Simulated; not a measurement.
# singlet CHBr: levels of theory compared

Wanted: a comparison of 6 runs (HF/STO-3G, B3LYP/STO-3G, BLYP/STO-3G, PBE0/STO-3G, wB97X/STO-3G, CCSD(T)/STO-3G) of singlet CHBr. 

Program for the calculation: unnamed code.

55 further runs of the same task are left out: 7 that didn't finish, 48 set aside as unsound or not needed.

### 1 The system as given

CHBr has 3 atoms, charge 0, and is taken as a singlet. As SMILES of the parent species, `[CH]Br`. The coordinates come from a GFN2-xTB relaxation. That shape belongs to the parent species and isn't relaxed for this state.

Bond lengths: C1–Br2 1.787 Å, C1–H3 1.068 Å. Angles: Br2–C1–H3 126.6°.

### 2 A single-point energy at HF/STO-3G (run 1)

Contents of molecule.yaml:

```yaml
crystal:
  periodic: [false, false, false]
  atoms:
    - {symbol: C, position_ang: [-0.278470, -0.341340, -0.186950]}
    - {symbol: Br, position_ang: [1.257870, -0.061580, 0.682540]}
    - {symbol: H, position_ang: [-0.979400, 0.402920, -0.495590]}
basis:
  gaussian:
    orbitals: STO-3G
hamiltonian:
  xc: hf
accuracy: high
```

Run with:

```console
dft run molecule.yaml --threads 1 --pin off --max-ram 2610MiB --events-out events.jsonl --progress --plain --runs-dir runs
```

The log of the run:

```text
Warning: RAYON_NUM_THREADS=1 ignored (pool sized by the plan → 1); use --threads N
Functional definition: HF
  name "HF"
  exchange = exact_x
  correlation = 0
323 factors; integrals over basis functions are off by at most 7.8e-9 eV
mean field evaluation 1: about -70271.8601 eV, gradient 1.0e1 eV
mean field evaluation 2: about -70271.9115 eV, gradient 1.0e1 eV
mean field evaluation 4: about -70272.4984 eV, gradient 1.4e0 eV
mean field evaluation 8: about -70272.5282 eV, gradient 2.1e-2 eV
mean field -70272.52815518 eV, -2582.4677772724 hartree, gradient 2.6e-8 eV, S^2 0.000000; 0 other end points of the search recorded, 0 dependent functions left out
reference -70272.52815518 eV, -2582.4677772724 hartree; 21, 21 occupied and 3, 3 virtual orbitals, 323 factors
Total energy: -70272.52815518 eV, -2582.4677772724 hartree
```

Wall time 0.14 s (1 thread of Arm Neoverse V1, shared host).

### 3 The energy at B3LYP/STO-3G (run 2)

Contents of job.yaml:

```yaml
crystal:
  periodic: [false, false, false]
  atoms:
    - symbol: C
      position_ang: [-0.278470, -0.341340, -0.186950]
    - symbol: Br
      position_ang: [1.257870, -0.061580, 0.682540]
    - symbol: H
      position_ang: [-0.979400, 0.402920, -0.495590]
basis:
  gaussian: {orbitals: STO-3G}
hamiltonian: {xc: {name: B3LYP}}
accuracy: high
```

Run with:

```console
dft run job.yaml --threads 1 --pin off --max-ram 2610MiB --events-out events.jsonl --progress --plain --runs-dir runs
```

The log of the run:

```text
Warning: RAYON_NUM_THREADS=1 ignored (pool sized by the plan → 1); use --threads N
Functional definition: B3LYP
  name "B3LYP"
  parameter a0 = 0.2
  parameter ax = 0.72
  parameter ac = 0.81
  exchange = (1 - a0 - ax)*slater_x + ax*b88_x + a0*exact_x
  correlation = (1 - ac)*vwn_rpa_c + ac*lyp_c
323 factors; integrals over basis functions are off by at most 7.8e-9 eV
mean field evaluation 1: about -70314.9315 eV, gradient 4.0e0 eV
mean field evaluation 2: about -70315.0098 eV, gradient 9.1e-1 eV
mean field evaluation 4: about -70315.0150 eV, gradient 1.7e-1 eV
mean field evaluation 8: about -70315.0047 eV, gradient 1.1e-4 eV
mean field evaluation 16: about -70315.0047 eV, gradient 2.8e-9 eV
mean field -70315.00471034 eV, -2584.0287618828 hartree, gradient 2.8e-9 eV, S^2 0.000000; 0 other end points of the search recorded, 0 dependent functions left out
reference -70315.00473180 eV, -2584.0287626716 hartree; 21, 21 occupied and 3, 3 virtual orbitals, 323 factors
Total energy: -70315.00473180 eV, -2584.0287626716 hartree
```

It took 0.93 s on 1 thread of Arm Neoverse V1, shared host.

Runs 3 to 5 aren't shown in full; the table further down has their settings and results.

### 4 A single-point energy at CCSD(T)/STO-3G (run 6)

Contents of in.yaml:

```yaml
crystal:
  periodic: [false, false, false]
  atoms:
    - symbol: C
      position_ang: [-0.278470, -0.341340, -0.186950]
    - symbol: Br
      position_ang: [1.257870, -0.061580, 0.682540]
    - symbol: H
      position_ang: [-0.979400, 0.402920, -0.495590]
basis:
  gaussian:
    orbitals: STO-3G
total_charge: 0
scf:
  omitted_lower_state_checks: [cluster_reference, increment]
accuracy: high
correlation:
  method: ccsd_t
  frozen_orbitals: {Br: 9, C: 1, H: 0}
```

Run with:

```console
dft run in.yaml --threads 1 --pin off --max-ram 2610MiB --events-out events.jsonl --progress --plain --runs-dir runs
```

The log of the run:

```text
Warning: RAYON_NUM_THREADS=1 ignored (pool sized by the plan → 1); use --threads N
[... 11 lines left out ...]
10 core orbitals not correlated: weight in the atoms' cores, before any rotation towards them, 1.000 or more for the frozen orbitals, at most 0.000 for the correlated occupied ones
[... 31 lines left out ...]
Total energy: -70274.46431341 eV, -2582.5389297750 hartree
Checks for a lower state left out: cluster_reference, increment
```

It took 0.28 s on 1 thread of Arm Neoverse V1, shared host.

### 5 All runs side by side

| run | level | frozen core orbitals | energy (Eh) | wall time |
| --- | --- | --- | --- | --- |
| 1 | HF/STO-3G | – | -2582.467777 | 0.14 s |
| 2 | B3LYP/STO-3G | – | -2584.028763 | 0.93 s |
| 3 | BLYP/STO-3G | – | -2583.897628 | 0.97 s |
| 4 | PBE0/STO-3G | – | -2583.775092 | 0.89 s |
| 5 | wB97X/STO-3G | – | -2584.105953 | 4.5 s |
| 6 | CCSD(T)/STO-3G | 10 | -2582.538930 | 0.28 s |

### 6 Results

| quantity | value |
| --- | --- |
| run 6: total energy | -2582.53893 Eh |
| run 6: correlation energy (10 core orbitals frozen) | -71.2 mEh |
| run 6: (T) correction | -2.14 mEh |
| run 6: T1 diagnostic | 0.015 |

What this shows: Totals of different functionals can't be ranked against each other. In run 6 the log says that unrestricted orbitals would lower the reference, so the values rest on an unstable closed-shell determinant (other closed-shell runs at this shape may share the fault). In runs 1, 2, 3, 4, 5, 6 the basis is minimal, so the values are rough. All runs together took 7.7 s, the longest 4.5 s.
